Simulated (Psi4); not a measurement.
**CH3ClFIn (SMILES [CH3][In]([F])[Cl]): CCSD(T)/def2-SVP (core potential)**

Aim: the energy change on altering one bond length of CH3ClFIn at CCSD(T)/def2-SVP (core potential), from 2 runs. 

Program for the calculation: Psi4 1.11.

1 further run of the same task is left out (it didn't finish). Runs told in other sessions of the task aren't counted.

### 1 The molecule

CH3ClFIn: 7 atoms, total charge 0, spin state singlet. As SMILES, `[CH3][In]([F])[Cl]`. Geometry: relaxed at PBE0-D4/def2-TZVP.

Bond lengths: C1–In2 2.122 Å, In2–F3 1.947 Å, In2–Cl4 2.316 Å, C1–H5 1.089 Å, C1–H6 1.090 Å, C1–H7 1.088 Å. Angles: C1–In2–F3 121.8°, C1–In2–Cl4 129.4°, F3–In2–Cl4 108.8°, In2–C1–H5 109.1°, In2–C1–H6 108.9°, In2–C1–H7 109.1°, H5–C1–H6 109.2°, H5–C1–H7 110.4°, H6–C1–H7 110.2°.

### 2 The energy at CCSD(T)/def2-SVP (core potential)

ch3clfin.in reads:

```
memory 2200 MB

molecule molecule1 {
  0 1
  C     -0.390800     0.951400     0.427300
  In     0.391000    -0.846100    -0.384300
  F      2.306000    -1.125500    -0.600500
  Cl    -0.728400    -2.728700    -1.135500
  H     -1.112900     1.373000    -0.270800
  H     -0.891300     0.725700     1.368500
  H      0.426300     1.650400     0.595200
  symmetry c1
  no_reorient
  no_com
}

set reference rhf
set puream true
set e_convergence 1e-09
set d_convergence 1e-08
set scf_type pk
set num_frozen_docc 11

e, wfn = energy('ccsd(t)/def2-SVP', return_wfn=True)
print_variables()
```

Started as:

```
psi4 -i ch3clfin.in -o ch3clfin.out -n 1
```

ch3clfin.out:

```text
[...]
    !!!  WARNING: ECP capability is in beta. Please check occupations closely.  !!!
[...]
  Running in c1 symmetry.
[...]
  Nuclear repulsion =  240.938696889581820
[...]
  Multiplicity = 1
[...]
  Nalpha       = 28
  Nbeta        = 28
[...]
    Number of basis functions: 87
[...]
   @RHF iter   1:  -787.42414401657686   -1.84820e+00   6.53543e-03 DIIS/ADIIS
[...]
   @RHF iter  12:  -787.58533433761681   -2.50111e-12   3.58927e-09 DIIS
[...]
    Orbital Energies [Eh]
    ---------------------
    Doubly Occupied:
       1A   -104.769852     2A    -26.199467     3A    -11.261319
       4A    -10.532099     5A     -8.006518     6A     -8.004345
       7A     -8.004171     8A     -5.426460     9A     -3.688570
      10A     -3.682199    11A     -3.679348    12A     -1.450909
      13A     -1.103228    14A     -1.077695    15A     -1.073617
      16A     -1.070919    17A     -1.067600    18A     -1.021750
      19A     -0.941511    20A     -0.605836    21A     -0.589925
      22A     -0.589050    23A     -0.567452    24A     -0.563784
      25A     -0.505500    26A     -0.453824    27A     -0.450987
      28A     -0.429272
[...]
  @RHF Final Energy:  -787.58533433761681
   => Energetics <=
    Nuclear Repulsion Energy =            240.9386968895818200
    One-Electron Energy =               -1643.4136494300819322
    Two-Electron Energy =                 614.8896182028831845
    Total Energy =                       -787.5853343376168141
[...]
 Multipole Moments:
 ------------------------------------------------------------------------------------
     Multipole            Electronic (a.u.)      Nuclear  (a.u.)        Total (a.u.)
 ------------------------------------------------------------------------------------
 L = 1.  Multiply by 2.5417464519 to convert [e a0] to [Debye]
 Dipole X            :        -24.8045601           23.9229879           -0.8815722
 Dipole Y            :        123.8043335         -122.5071653            1.2971683
 Dipole Z            :         54.5004584          -53.8980127            0.6024457
 Magnitude           :                                                    1.6801059
[...]
      * MP2 total energy                      = -788.134156830010966
[...]
      * CCSD total energy                     = -788.167033838944462
[...]
      * CCSD(T) total energy                  = -788.180302435849853
[...]
```

Wall time 26 s (1 thread of Intel Xeon 6975P-C (Granite Rapids), shared host); peak memory 0.53 GiB.

### 3 The distorted shape at the same level

run.py reads:

```python
import psi4

psi4.set_memory('2200 MB')
psi4.set_num_threads(1)
psi4.core.set_output_file('output.dat', False)

m = psi4.geometry("""
0 1
C      0.504720     2.457480     1.028260
In     1.286520     0.659980     0.216660
F      3.201520     0.380580     0.000460
Cl    -0.728400    -2.728700    -1.135500
H     -0.217380     2.879080     0.330160
H      0.004220     2.231780     1.969460
H      1.321820     3.156480     1.196160
units angstrom
symmetry c1
no_reorient
no_com
""")

psi4.set_options({
    'puream': True,
    'e_convergence': 1e-09,
    'd_convergence': 1e-08,
    'scf_type': 'pk',
    'num_frozen_docc': 11,
})

e_tot, wfn = psi4.energy("ccsd(t)/def2-SVP", return_wfn=True)
print(f'ccsd(t)/def2-SVP energy: {e_tot:.10f} Eh')
for k, v in sorted(psi4.core.scalar_variables().items()):
    print(f'{k:45s} {v:18.10f}')
```

Started as:

```
python run.py
```

output.dat:

```text
[...]
    !!!  WARNING: ECP capability is in beta. Please check occupations closely.  !!!
[...]
  Running in c1 symmetry.
[...]
  Nuclear repulsion =  191.377696089421022
[...]
  Multiplicity = 1
[...]
  Nalpha       = 28
  Nbeta        = 28
[...]
    Number of basis functions: 87
[...]
   @RHF iter   1:  -787.20142915307758   -1.93331e+00   6.91997e-03 ADIIS/DIIS
[...]
   @RHF iter  14:  -787.42787860811711   -2.39879e-11   2.58405e-09 DIIS
[...]
    Orbital Energies [Eh]
    ---------------------
    Doubly Occupied:
       1A   -104.645482     2A    -26.261779     3A    -11.330166
       4A    -10.403392     5A     -7.877820     6A     -7.876027
       7A     -7.876025     8A     -5.510783     9A     -3.770972
      10A     -3.767066    11A     -3.762268    12A     -1.509141
      13A     -1.160784    14A     -1.155468    15A     -1.152839
      16A     -1.151297    17A     -1.143467    18A     -1.002211
      19A     -0.901478    20A     -0.658260    21A     -0.647255
      22A     -0.644316    23A     -0.621508    24A     -0.620586
      25A     -0.518878    26A     -0.323813    27A     -0.323581
      28A     -0.298441
[...]
  @RHF Final Energy:  -787.42787860811711
   => Energetics <=
    Nuclear Repulsion Energy =            191.3776960894210220
    One-Electron Energy =               -1543.7809414429450499
    Two-Electron Energy =                 564.9753667454068591
    Total Energy =                       -787.4278786081171120
[...]
 Multipole Moments:
 ------------------------------------------------------------------------------------
     Multipole            Electronic (a.u.)      Nuclear  (a.u.)        Total (a.u.)
 ------------------------------------------------------------------------------------
 L = 1.  Multiply by 2.5417464519 to convert [e a0] to [Debye]
 Dipole X            :        -89.2428512           89.9222019            0.6793508
 Dipole Y            :         15.8604692          -11.5100951            4.3503741
 Dipole Z            :         11.4403798           -9.6076700            1.8327098
 Magnitude           :                                                    4.7692869
[...]
      * MP2 total energy                      = -787.980586663530062
[...]
      * CCSD total energy                     = -788.021308357320095
[...]
      * CCSD(T) total energy                  = -788.049254612961477
```

On the terminal:

```text
ccsd(t)/def2-SVP energy: -788.0492546130 Eh
(T) CORRECTION ENERGY                              -0.0279462556
CC D1 DIAGNOSTIC                                    0.2808747444
CC D2 DIAGNOSTIC                                    0.3802695367
CC NEW D1 DIAGNOSTIC                                0.2808747444
CC T1 DIAGNOSTIC                                    0.0495902622
CCSD CORRELATION ENERGY                            -0.5934297492
CCSD DOUBLES ENERGY                                -0.5934297492
CCSD ITERATIONS                                    30.0000000000
CCSD OPPOSITE-SPIN CORRELATION ENERGY              -0.4645530364
CCSD SAME-SPIN CORRELATION ENERGY                  -0.1288767128
CCSD SINGLES ENERGY                                 0.0000000000
CCSD TOTAL ENERGY                                -788.0213083573
CCSD(T) CORRELATION ENERGY                         -0.6213760048
CCSD(T) TOTAL ENERGY                             -788.0492546130
CURRENT CORRELATION ENERGY                         -0.6213760048
CURRENT ENERGY                                   -788.0492546130
CURRENT REFERENCE ENERGY                         -787.4278786081
DD SOLVATION ENERGY                                 0.0000000000
HF KINETIC ENERGY                                 671.3246864511
HF POTENTIAL ENERGY                             -1458.7525650592
HF TOTAL ENERGY                                  -787.4278786081
HF VIRIAL RATIO                                     2.1729464066
MP2 CORRELATION ENERGY                             -0.5527080554
MP2 DOUBLES ENERGY                                 -0.5527080554
MP2 OPPOSITE-SPIN CORRELATION ENERGY               -0.4125060495
MP2 SAME-SPIN CORRELATION ENERGY                   -0.1402020059
MP2 SINGLES ENERGY                                 -0.0000000000
MP2 TOTAL ENERGY                                 -787.9805866635
NUCLEAR REPULSION ENERGY                          191.3776960894
ONE-ELECTRON ENERGY                             -1543.7809414429
PCM POLARIZATION ENERGY                             0.0000000000
PE ENERGY                                           0.0000000000
SCF ITERATION ENERGY                             -787.4278786081
SCF ITERATIONS                                     14.0000000000
SCF TOTAL ENERGY                                 -787.4278786081
TWO-ELECTRON ENERGY                               564.9753667454
```

Run time: 33 s. Hardware: 1 thread of Intel Xeon 6975P-C (Granite Rapids), shared host; peak memory 0.53 GiB.

### 4 What came out

Level: CCSD(T)/def2-SVP (core potential), 11 core orbitals frozen.

| quantity | value |
| --- | --- |
| first shape: total energy | -788.18030 Eh |
| first shape: HOMO energy (Hartree–Fock orbitals) | -11.68 eV |
| first shape: LUMO energy (Hartree–Fock orbitals) | 1.34 eV |
| first shape: HOMO–LUMO gap (Hartree–Fock orbitals) | 13.02 eV |
| first shape: correlation energy (11 core orbitals frozen) | -595.0 mEh |
| first shape: (T) correction | -13.27 mEh |
| first shape: T1 diagnostic | 0.012 |
| distorted shape: total energy | -788.04925 Eh |
| distorted shape: HOMO energy (Hartree–Fock orbitals) | -8.12 eV |
| distorted shape: LUMO energy (Hartree–Fock orbitals) | -2.28 eV |
| distorted shape: HOMO–LUMO gap (Hartree–Fock orbitals) | 5.84 eV |
| distorted shape: correlation energy (11 core orbitals frozen) | -621.4 mEh |
| distorted shape: (T) correction | -27.95 mEh |
| distorted shape: T1 diagnostic | 0.050 |
| energy change with the In2–Cl4 bond stretched from 2.316 to 4.168 Å | 3.566 eV |

**Reading.** With the In2–Cl4 bond stretched from 2.316 to 4.168 Å the energy rises by 3.57 eV (82 kcal/mol). The first shape isn't relaxed at this level, so the change isn't measured from a minimum. A restricted reference can't describe the breaking bond well at this length. The triples (first shape) make up 2.2 % of the correlation energy. The T1 diagnostic (distorted shape) of 0.050 is above the customary mark for such species, so a single reference may not serve. The triples (distorted shape) make up 4.5 % of the correlation energy.
